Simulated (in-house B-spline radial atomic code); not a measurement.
**Lu³⁸⁺: excited configurations in jj coupling**

How much energy does it take to promote electrons of Lu³⁸⁺ to other shells? Each configuration is solved by itself and compared with the reference.

The numbers are computed with in-house B-spline radial atomic code version 1 (Dirac-Hartree-Fock, average of configuration, Fermi nucleus, basis-set limit), except any that are marked as measured or tabulated.

## (1) What is computed

* element: lutetium (Z = 71)
* charge: +38
* electrons: 33
* configuration: 1s2 2s2 2p6 3s2 3p6 3d10 4s2 4p-2 4p+1
* Hamiltonian: Dirac-Coulomb
* nucleus: Fermi, rms radius 5.370 fm

In configurations, a minus sign after the shell means j = l − 1/2 and a plus sign j = l + 1/2; the count of electrons follows.

The run's settings:

```ini
Z = 71
electrons = 33.0
configuration = 1s2 2s2 2p6 3s2 3p6 3d10 4s2 4p-2 4p+1
hamiltonian = dirac
method = hf
spin_polarised = False
nucleus = fermi
rms_radius = 5.37
mass_number = 175
atomic_mass = 174.940777211
speed_of_light = 137.035999084
```

From the earlier run of the reference: total energy -13697.986828 hartree. Levels, eight at most:

| orbital | occupation | energy (eV) | <r> (bohr) |
| --- | --- | --- | --- |
| 3s1/2 | 2 | -4155.14 | 0.2085 |
| 3p1/2 | 2 | -3930.10 | 0.1984 |
| 3p3/2 | 4 | -3675.07 | 0.2118 |
| 3d3/2 | 4 | -3303.96 | 0.1856 |
| 3d5/2 | 6 | -3248.33 | 0.1897 |
| 4s1/2 | 2 | -1919.18 | 0.4244 |
| 4p1/2 | 2 | -1824.51 | 0.4221 |
| 4p3/2 | 1 | -1748.82 | 0.4409 |

## (2) Run with 1s2 2s2 2p6 3s2 3p6 3d10 4s1 4p-1 4p+2 8f-1

Changes to the settings of step 1:

```diff
@@ -2,3 +2,3 @@
 electrons = 33.0
-configuration = 1s2 2s2 2p6 3s2 3p6 3d10 4s2 4p-2 4p+1
+configuration = 1s2 2s2 2p6 3s2 3p6 3d10 4s1 4p-1 4p+2 8f-1
 hamiltonian = dirac
```

Main fields of the result record, rounded:

```text
{
  "status": "converged",
  "scf [iteration, energy, orbital gradient]": [
    [1, -13523.6142337, 7.78],
    [2, -13633.6066198, 1.4],
    [3, -13636.4707589, 0.582],
    [4, -13636.9709406, 0.242],
    [5, -13637.0719717, 0.0389],
    [6, -13637.0751142, 0.000304],
    [7, -13637.0751144, 6.23e-06],
    [8, -13637.0751144, 7.86e-07],
    [9, -13637.0751144, 1.14e-07]
  ],
  "energy [hartree]": {"total": -13637.0751144, "kinetic": 15284.5370308, "nuclear": -31632.5561506, "coulomb": 2938.59190872, "exact_exchange": -227.647903304},
  "breit [hartree]": {"gaunt": 16.10102, "retardation": -1.669951, "frequency_dependence": -0.2682385},
  "qed [hartree]": {"self_energy": 11.93033, "uehling": -2.140519, "wichmann_kroll": 0.07980212},
  "recoil [hartree]": 0.02784777,
  "total_with_corrections [hartree]": -13613.014819,
  "orbitals [hartree, bohr; first row names the columns]": [
    ["name", "occ", "eps", "<r>"],
    ["1s1/2", 2.0, -2406.0596, 0.019318],
    ["2s1/2", 2.0, -467.24528, 0.081067],
    ["2p1/2", 2.0, -448.18862, 0.067379],
    ["2p3/2", 4.0, -406.91551, 0.074915],
    ["3s1/2", 2.0, -154.57009, 0.20854],
    ["3p1/2", 2.0, -146.28969, 0.19845],
    ["3p3/2", 4.0, -137.02047, 0.21143],
    ["3d3/2", 4.0, -123.38614, 0.18531],
    ["3d5/2", 6.0, -121.3634, 0.18937],
    ["4s1/2", 1.0, -72.068337, 0.42209],
    ["4p1/2", 1.0, -68.469815, 0.41949],
    ["4p3/2", 2.0, -65.501999, 0.43857],
    ["8f5/2", 1.0, -12.413587, 2.2012]
  ],
  "sum_r [bohr^k]": {"-1": 445.5521, "1": 8.092262, "2": 7.159501},
  "energy_minus_base [hartree]": 60.9117139,
  "energy_minus_base_with_corrections [hartree]": 60.7889674
}
```

Run time: 0.78 s. Hardware: 1 thread, shared host.

energy_minus_base is the energy less that of the reference run.

## (3) Run with 1s2 2s2 2p6 3s2 3p-2 3p+3 3d10 4s2 4p-1 4p+2 8f+1

Changes to the settings of step 2:

```diff
@@ -2,3 +2,3 @@
 electrons = 33.0
-configuration = 1s2 2s2 2p6 3s2 3p6 3d10 4s1 4p-1 4p+2 8f-1
+configuration = 1s2 2s2 2p6 3s2 3p-2 3p+3 3d10 4s2 4p-1 4p+2 8f+1
 hamiltonian = dirac
```

From the record:

```text
{
  "status": "converged",
  "scf [iteration, energy, orbital gradient]": [
    [1, -13457.3003562, 7.91],
    [2, -13569.4808526, 1.37],
    [3, -13572.061247, 0.575],
    [4, -13572.522043, 0.242],
    [5, -13572.6183876, 0.0366],
    [6, -13572.6210091, 0.000351],
    [7, -13572.6210093, 1.5e-05],
    [8, -13572.6210093, 8.4e-07],
    [9, -13572.6210093, 2.14e-07]
  ],
  "energy [hartree]": {"total": -13572.6210094, "kinetic": 15226.3672551, "nuclear": -31462.9903114, "coulomb": 2886.51990998, "exact_exchange": -222.517863049},
  "breit [hartree]": {"gaunt": 15.95212, "retardation": -1.643003, "frequency_dependence": -0.2563968},
  "qed [hartree]": {"self_energy": 11.96757, "uehling": -2.150116, "wichmann_kroll": 0.08014576},
  "recoil [hartree]": 0.02787024,
  "total_with_corrections [hartree]": -13548.6428193,
  "orbitals [hartree, bohr; first row names the columns]": [
    ["name", "occ", "eps", "<r>"],
    ["1s1/2", 2.0, -2408.6347, 0.019317],
    ["2s1/2", 2.0, -469.37728, 0.081013],
    ["2p1/2", 2.0, -450.42249, 0.067336],
    ["2p3/2", 4.0, -408.97643, 0.07494],
    ["3s1/2", 2.0, -155.66559, 0.20769],
    ["3p1/2", 2.0, -147.64284, 0.19771],
    ["3p3/2", 3.0, -138.36779, 0.21017],
    ["3d3/2", 4.0, -124.85459, 0.18439],
    ["3d5/2", 6.0, -122.68177, 0.18836],
    ["4s1/2", 2.0, -72.454287, 0.42024],
    ["4p1/2", 1.0, -69.127199, 0.41688],
    ["4p3/2", 2.0, -66.075108, 0.43641],
    ["8f7/2", 1.0, -12.42906, 2.1988]
  ],
  "sum_r [bohr^k]": {"-1": 443.1639, "1": 8.273146, "2": 7.276385},
  "energy_minus_base [hartree]": 125.365819,
  "energy_minus_base_with_corrections [hartree]": 125.160967
}
```

Wall time 0.76 s (1 thread, shared host).

## (4) 1s2 2s2 2p6 3s2 3p-2 3p+3 3d10 4s2 4p+3 8s1

Changes to the settings of step 3:

```diff
@@ -2,3 +2,3 @@
 electrons = 33.0
-configuration = 1s2 2s2 2p6 3s2 3p-2 3p+3 3d10 4s2 4p-1 4p+2 8f+1
+configuration = 1s2 2s2 2p6 3s2 3p-2 3p+3 3d10 4s2 4p+3 8s1
 hamiltonian = dirac
```

From the record:

```text
{
  "status": "converged",
  "scf [iteration, energy, orbital gradient]": [
    [1, -13455.9569485, 58.7],
    [2, -13430.3404037, 350.0],
    [3, -13001.5635005, 13.4],
    [4, -13315.9986257, 37.0],
    [5, -13570.3335344, 45.1],
    [6, -13425.2370261, 11.4],
    [7, -13564.4483172, 2.91],
    [8, -13568.6501019, 1.74],
    [9, -13570.6806358, 0.987],
    [10, -13571.2992372, 0.466],
    [11, -13571.4923446, 0.0603],
    [12, -13571.4924859, 0.0287],
    [13, -13571.4926721, 0.0186],
    [14, -13571.4927158, 0.00804],
    [15, -13571.4927189, 0.00546],
    [16, -13571.4927214, 0.000222],
    [17, -13571.4927215, 1.51e-05],
    [18, -13571.4927215, 2.4e-06],
    [19, -13571.4927215, 6.87e-07]
  ],
  "energy [hartree]": {"total": -13571.4927215, "kinetic": 15219.1354053, "nuclear": -31452.2826484, "coulomb": 2885.33903874, "exact_exchange": -223.684517166},
  "breit [hartree]": {"gaunt": 15.92615, "retardation": -1.643498, "frequency_dependence": -0.2606413},
  "qed [hartree]": {"self_energy": 11.97512, "uehling": -2.150172, "wichmann_kroll": 0.08014382},
  "recoil [hartree]": 0.02791707,
  "total_with_corrections [hartree]": -13547.5376931,
  "orbitals [hartree, bohr; first row names the columns]": [
    ["name", "occ", "eps", "<r>"],
    ["1s1/2", 2.0, -2408.7695, 0.019316],
    ["2s1/2", 2.0, -469.46816, 0.081011],
    ["2p1/2", 2.0, -450.44473, 0.067347],
    ["2p3/2", 4.0, -409.09374, 0.074951],
    ["3s1/2", 2.0, -155.74604, 0.20764],
    ["3p1/2", 2.0, -147.63001, 0.19777],
    ["3p3/2", 3.0, -130.16407, 0.19659],
    ["3d3/2", 4.0, -124.91089, 0.18436],
    ["3d5/2", 6.0, -122.76906, 0.18833],
    ["4s1/2", 2.0, -72.482507, 0.42016],
    ["4p3/2", 3.0, -74.471634, 0.44935],
    ["8s1/2", 1.0, -14.21626, 2.0607]
  ],
  "sum_r [bohr^k]": {"-1": 443.0131, "1": 8.152211, "2": 6.573446},
  "energy_minus_base [hartree]": 126.494107,
  "energy_minus_base_with_corrections [hartree]": 126.266093
}
```

Wall time 1.1 s (1 thread, shared host).

## (5) Run with 1s2 2s2 2p6 3s2 3p6 3d10 4s1 4p-2 4p+1 5s1

Changes to the settings of step 4:

```diff
@@ -2,3 +2,3 @@
 electrons = 33.0
-configuration = 1s2 2s2 2p6 3s2 3p-2 3p+3 3d10 4s2 4p+3 8s1
+configuration = 1s2 2s2 2p6 3s2 3p6 3d10 4s1 4p-2 4p+1 5s1
 hamiltonian = dirac
```

From the record:

```text
{
  "status": "converged",
  "scf [iteration, energy, orbital gradient]": [
    [1, -13555.8532924, 18.2],
    [2, -13641.561423, 6.49],
    [3, -13664.2243552, 1.67],
    [4, -13667.5723078, 0.652],
    [5, -13668.1779479, 0.331],
    [6, -13668.3349438, 0.297],
    [7, -13668.3490073, 0.177],
    [8, -13668.3572305, 0.00426],
    [9, -13668.3572468, 0.00135],
    [10, -13668.3572488, 0.000203],
    [11, -13668.3572488, 7.42e-05],
    [12, -13668.3572488, 2.5e-05],
    [13, -13668.3572488, 3.86e-06],
    [14, -13668.3572488, 1.19e-06],
    [15, -13668.3572488, 7.49e-08]
  ],
  "energy [hartree]": {"total": -13668.3572488, "kinetic": 15326.7559416, "nuclear": -31741.4957156, "coulomb": 2975.87722975, "exact_exchange": -229.494704527},
  "breit [hartree]": {"gaunt": 16.15577, "retardation": -1.672795, "frequency_dependence": -0.2634542},
  "qed [hartree]": {"self_energy": 11.9486, "uehling": -2.144821, "wichmann_kroll": 0.07996196},
  "recoil [hartree]": 0.02787839,
  "total_with_corrections [hartree]": -13644.2261017,
  "orbitals [hartree, bohr; first row names the columns]": [
    ["name", "occ", "eps", "<r>"],
    ["1s1/2", 2.0, -2404.7012, 0.019319],
    ["2s1/2", 2.0, -466.06314, 0.081072],
    ["2p1/2", 2.0, -447.03613, 0.067373],
    ["2p3/2", 4.0, -405.68067, 0.074931],
    ["3s1/2", 2.0, -153.51274, 0.20859],
    ["3p1/2", 2.0, -145.29545, 0.19824],
    ["3p3/2", 4.0, -135.90756, 0.21159],
    ["3d3/2", 4.0, -122.30881, 0.18544],
    ["3d5/2", 6.0, -120.25969, 0.1895],
    ["4s1/2", 1.0, -67.012879, 0.53919],
    ["4p1/2", 2.0, -67.45808, 0.42064],
    ["4p3/2", 1.0, -64.650007, 0.43952],
    ["5s1/2", 1.0, -45.031997, 0.60303]
  ],
  "sum_r [bohr^k]": {"-1": 447.0865, "1": 6.597092, "2": 2.262145},
  "energy_minus_base [hartree]": 29.6295795,
  "energy_minus_base_with_corrections [hartree]": 29.5776847
}
```

Wall time 0.85 s (1 thread, shared host).

## (6) Configuration 1s2 2s2 2p6 3s2 3p6 3d10 4s2 4p-2 5g-1

Changes to the settings of step 5:

```diff
@@ -2,3 +2,3 @@
 electrons = 33.0
-configuration = 1s2 2s2 2p6 3s2 3p6 3d10 4s1 4p-2 4p+1 5s1
+configuration = 1s2 2s2 2p6 3s2 3p6 3d10 4s2 4p-2 5g-1
 hamiltonian = dirac
```

From the record:

```text
{
  "status": "converged",
  "scf [iteration, energy, orbital gradient]": [
    [1, -13551.6295737, 7.73],
    [2, -13661.5437275, 1.27],
    [3, -13664.1101857, 0.529],
    [4, -13664.5682865, 0.221],
    [5, -13664.66401, 0.0349],
    [6, -13664.6666187, 0.0002],
    [7, -13664.6666187, 1.79e-05],
    [8, -13664.6666187, 2.11e-06],
    [9, -13664.6666187, 4.13e-07]
  ],
  "energy [hartree]": {"total": -13664.6666187, "kinetic": 15326.7193508, "nuclear": -31737.7897492, "coulomb": 2977.79845932, "exact_exchange": -231.394679643},
  "breit [hartree]": {"gaunt": 16.12382, "retardation": -1.663789, "frequency_dependence": -0.2594702},
  "qed [hartree]": {"self_energy": 11.97178, "uehling": -2.149828, "wichmann_kroll": 0.08014204},
  "recoil [hartree]": 0.02796196,
  "total_with_corrections [hartree]": -13640.5360015,
  "orbitals [hartree, bohr; first row names the columns]": [
    ["name", "occ", "eps", "<r>"],
    ["1s1/2", 2.0, -2404.883, 0.019318],
    ["2s1/2", 2.0, -466.16353, 0.081056],
    ["2p1/2", 2.0, -447.14818, 0.067363],
    ["2p3/2", 4.0, -405.75, 0.074926],
    ["3s1/2", 2.0, -153.50326, 0.20834],
    ["3p1/2", 2.0, -145.27012, 0.19816],
    ["3p3/2", 4.0, -135.82943, 0.21156],
    ["3d3/2", 4.0, -122.28553, 0.18535],
    ["3d5/2", 6.0, -120.21947, 0.1894],
    ["4s1/2", 2.0, -70.822173, 0.4231],
    ["4p1/2", 2.0, -67.486229, 0.42063],
    ["5g7/2", 1.0, -30.933159, 0.68192]
  ],
  "sum_r [bohr^k]": {"-1": 447.0343, "1": 6.54158, "2": 2.175723},
  "energy_minus_base [hartree]": 33.3202096,
  "energy_minus_base_with_corrections [hartree]": 33.2677849
}
```

Wall time 0.57 s (1 thread, shared host).

## (7) 1s2 2s2 2p6 3s2 3p6 3d10 4s2 4p-1 4p+2

Changes to the settings of step 6:

```diff
@@ -2,3 +2,3 @@
 electrons = 33.0
-configuration = 1s2 2s2 2p6 3s2 3p6 3d10 4s2 4p-2 5g-1
+configuration = 1s2 2s2 2p6 3s2 3p6 3d10 4s2 4p-1 4p+2
 hamiltonian = dirac
```

From the record:

```text
{
  "status": "converged",
  "scf [iteration, energy, orbital gradient]": [
    [1, -13583.3083106, 7.74],
    [2, -13691.7800554, 1.39],
    [3, -13694.6147732, 0.576],
    [4, -13695.109987, 0.24],
    [5, -13695.2101658, 0.0387],
    [6, -13695.2132632, 0.000295],
    [7, -13695.2132634, 1.58e-05],
    [8, -13695.2132634, 8.86e-07],
    [9, -13695.2132634, 2.22e-07]
  ],
  "energy [hartree]": {"total": -13695.2132634, "kinetic": 15351.7669338, "nuclear": -31818.2597831, "coulomb": 3002.55765197, "exact_exchange": -231.278066014},
  "breit [hartree]": {"gaunt": 16.15812, "retardation": -1.676447, "frequency_dependence": -0.267406},
  "qed [hartree]": {"self_energy": 11.9787, "uehling": -2.148757, "wichmann_kroll": 0.0801008},
  "recoil [hartree]": 0.02798917,
  "total_with_corrections [hartree]": -13671.060959,
  "orbitals [hartree, bohr; first row names the columns]": [
    ["name", "occ", "eps", "<r>"],
    ["1s1/2", 2.0, -2403.7459, 0.019318],
    ["2s1/2", 2.0, -465.17836, 0.081071],
    ["2p1/2", 2.0, -446.04747, 0.067393],
    ["2p3/2", 4.0, -404.79597, 0.074932],
    ["3s1/2", 2.0, -152.78547, 0.20848],
    ["3p1/2", 2.0, -144.42531, 0.19866],
    ["3p3/2", 4.0, -135.18181, 0.21171],
    ["3d3/2", 4.0, -121.48276, 0.1856],
    ["3d5/2", 6.0, -119.47315, 0.18967],
    ["4s1/2", 2.0, -70.568721, 0.4244],
    ["4p1/2", 1.0, -67.202548, 0.42164],
    ["4p3/2", 2.0, -64.273827, 0.44081]
  ],
  "sum_r [bohr^k]": {"-1": 448.1677, "1": 6.328881, "2": 1.910805},
  "energy_minus_base [hartree]": 2.77356492,
  "energy_minus_base_with_corrections [hartree]": 2.74282742
}
```

Wall time 0.51 s (1 thread, shared host).

## (8) The excitation energies

| net move | configuration | energy above the reference (eV) | with Breit, QED, recoil (eV) | largest <r> (bohr) |
| --- | --- | --- | --- | --- |
| 4p1/2 → 4p3/2 | 1s2 2s2 2p6 3s2 3p6 3d10 4s2 4p-1 4p+2 | 75.473 | 74.636 | 0.441 |
| 4s → 5s | 1s2 2s2 2p6 3s2 3p6 3d10 4s1 4p-2 4p+1 5s1 | 806.26 | 804.85 | 0.603 |
| 4p3/2 → 5g7/2 | 1s2 2s2 2p6 3s2 3p6 3d10 4s2 4p-2 5g-1 | 906.69 | 905.26 | 0.682 |
| 4p1/2, 4s → 4p3/2, 8f5/2 | 1s2 2s2 2p6 3s2 3p6 3d10 4s1 4p-1 4p+2 8f-1 | 1657.49 | 1654.15 | 2.20 |
| 3p3/2, 4p1/2 → 4p3/2, 8f7/2 | 1s2 2s2 2p6 3s2 3p-2 3p+3 3d10 4s2 4p-1 4p+2 8f+1 | 3411.38 | 3405.80 | 2.20 |
| 3p3/2, 2×4p1/2 → 2×4p3/2, 8s | 1s2 2s2 2p6 3s2 3p-2 3p+3 3d10 4s2 4p+3 8s1 | 3442.08 | 3435.88 | 2.06 |

What this shows: At the bottom stands 4p1/2 → 4p3/2 (75.473 eV), at the top 3p3/2, 2×4p1/2 → 2×4p3/2, 8s (3442.08 eV). Koopmans' estimate of the ionisation threshold is 1748.82 eV; 2 configurations exceed it by over 2 % and could autoionise. Two partly filled shells share a symmetry and can mix in the average, which may lower the energy, for: 4s → 5s; 3p3/2, 4p1/2 → 4p3/2, 8f7/2; 3p3/2, 2×4p1/2 → 2×4p3/2, 8s. These are averages over configurations, without correlation, not spectroscopic levels.
